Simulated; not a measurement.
**C2H8N2 (ethylenediamine) at HF/STO-3G**

What is the electronic atomisation energy of C2H8N2 (ethylenediamine) at HF/STO-3G? 

The results are computed with an electronic-structure code.

37 further runs of the same task are left out: 37 set aside as unsound or not needed. Runs told in other sessions of the task aren't counted.

## 1. Starting point

The species is C2H8N2 (12 atoms), meant as a singlet with charge 0. As SMILES, `NCCN`. The coordinates come from a PBE0-D4/def2-TZVP relaxation. This is one conformer, not always the lowest.

Bond lengths: N1–C2 1.455 Å, C2–C3 1.521 Å, C3–N4 1.452 Å, N1–H5 1.012 Å, N1–H6 1.011 Å, C2–H7 1.095 Å, C2–H8 1.104 Å, C3–H9 1.094 Å, C3–H10 1.095 Å, N4–H11 1.012 Å, N4–H12 1.013 Å. Some angles: N1–C2–C3 110.9°, C2–C3–N4 115.9°, N1–C2–H7 108.1°, N1–C2–H8 113.5°, C3–C2–H7 108.6°, C3–C2–H8 108.9°, C2–N1–H5 110.3°, C2–N1–H6 110.8°, C2–C3–H9 108.6°, C2–C3–H10 108.8°.

## 2. The energy at HF/STO-3G

File job.yaml:

```yaml
crystal:
  periodic: [false, false, false]
  atoms:
    - symbol: N
      position_ang: [-0.762330, 1.126470, -0.710250]
    - symbol: C
      position_ang: [-0.316710, 0.591710, 0.567210]
    - symbol: C
      position_ang: [0.884280, -0.323240, 0.382180]
    - symbol: "N"
      position_ang: [0.675320, -1.480980, -0.468460]
    - symbol: H
      position_ang: [-1.212530, 0.402560, -1.256520]
    - symbol: H
      position_ang: [-1.451020, 1.854790, -0.574690]
    - symbol: H
      position_ang: [-0.020290, 1.431720, 1.203730]
    - symbol: H
      position_ang: [-1.103200, 0.042220, 1.112870]
    - symbol: H
      position_ang: [1.705110, 0.259400, -0.045830]
    - symbol: H
      position_ang: [1.217770, -0.672340, 1.365160]
    - symbol: H
      position_ang: [0.496030, -1.198660, -1.423440]
    - symbol: H
      position_ang: [-0.112430, -2.033650, -0.151960]
basis:
  gaussian:
    orbitals: STO-3G
hamiltonian:
  xc: hf
output: {orbitals: {seedname: orbitals}}
accuracy: high
```

Run with:

```console
$ dft run job.yaml --threads 1 --pin off --max-ram 3480MiB --events-out events.jsonl --progress --plain --runs-dir runs
```

The log of the run:

```text
Warning: RAYON_NUM_THREADS=1 ignored (pool sized by the plan → 1); use --threads N
Functional definition: HF
  name "HF"
  exchange = exact_x
  correlation = 0
591 factors; integrals over basis functions are off by at most 2.2e-8 eV
mean field evaluation 1: about -5084.7916 eV, gradient 1.9e1 eV
mean field evaluation 2: about -5085.0696 eV, gradient 1.9e1 eV
mean field evaluation 4: about -5086.3054 eV, gradient 1.2e0 eV
mean field evaluation 8: about -5086.3123 eV, gradient 2.6e-2 eV
mean field -5086.31229417 eV, -186.9185291846 hartree, gradient 1.4e-8 eV, S^2 0.000000; 0 other end points of the search recorded, 0 dependent functions left out
reference -5086.31229417 eV, -186.9185291846 hartree; 17, 17 occupied and 11, 11 virtual orbitals, 591 factors
Total energy: -5086.31229417 eV, -186.9185291846 hartree
```

Wall time 0.89 s (1 thread of Arm Neoverse V1, shared host).

## 3. The C atom, same level

File input.yaml:

```yaml
crystal:
  periodic: [false, false, false]
  atoms:
    - symbol: C
      position_ang: [0.000000, 0.000000, 0.000000]
basis:
  gaussian: {orbitals: STO-3G}
magnetization: {spin_polarized: true, initial_magnetization: 2}
hamiltonian: {xc: hf}
accuracy: high
```

Run with:

```console
$ dft run input.yaml --threads 1 --pin off --max-ram 3480MiB --events-out events.jsonl --progress --plain --runs-dir runs
```

The log of the run:

```text
Warning: RAYON_NUM_THREADS=1 ignored (pool sized by the plan → 1); use --threads N
[... 4 set-up lines as earlier in the session ...]
15 factors; integrals over basis functions are off by at most 9.8e-10 eV
mean field evaluation 1: about -1012.2198 eV, gradient 0.0e0 eV
mean field evaluation 2: about -1012.2198 eV, gradient 0.0e0 eV
mean field -1012.21982732 eV, -37.1983925466 hartree, gradient 0.0e0 eV, S^2 2.000000; 2 other end points of the search recorded, 0 dependent functions left out
reference -1012.21982732 eV, -37.1983925466 hartree; 4, 2 occupied and 1, 3 virtual orbitals, 15 factors
Total energy: -1012.21982732 eV, -37.1983925466 hartree
```

Run time: 0.04 s. Hardware: 1 thread of Arm Neoverse V1, shared host.

## 4. The H atom

File input.yaml:

```yaml
crystal:
  periodic: [false, false, false]
  atoms:
    - {symbol: H, position_ang: [0.000000, 0.000000, 0.000000]}
basis:
  gaussian:
    orbitals: STO-3G
magnetization:
  spin_polarized: true
  initial_magnetization: 1
hamiltonian:
  xc: hf
accuracy: high
```

Run the same way, it converges to -0.46658 Eh (log not shown).

## 5. The N atom

File run.yaml:

```yaml
basis:
  gaussian:
    orbitals: STO-3G
crystal:
  periodic: [false, false, false]
  atoms:
    - symbol: N
      position_ang: [0.000000, 0.000000, 0.000000]
magnetization:
  spin_polarized: true
  initial_magnetization: 3
hamiltonian:
  xc: hf
accuracy: high
```

Run the same way, it converges to -53.71901 Eh (log not shown).

## 6. Outcome

Level: HF/STO-3G.

| quantity | value |
| --- | --- |
| molecule: total energy | -186.91853 Eh |
| molecule: HOMO energy | -8.32 eV |
| molecule: LUMO energy | 15.74 eV |
| molecule: HOMO–LUMO gap | 24.06 eV |
| C atom: total energy | -37.19839 Eh |
| C atom: ⟨S²⟩ | 2.000 |
| H atom: total energy | -0.46658 Eh |
| H atom: ⟨S²⟩ | 0.750 |
| N atom: total energy | -53.71901 Eh |
| N atom: ⟨S²⟩ | 3.750 |
| electronic atomisation energy | 36.764 eV |

In words: Taking the molecule apart into free atoms costs 36.76 eV (3547 kJ/mol), before zero-point energy and without spin-orbit coupling. Hartree–Fock lacks the correlation of the bonding pairs, which as a rule makes this value much too low; in minimal bases other errors can mask that. In a minimal basis such a difference can be off by several eV, whatever the method.
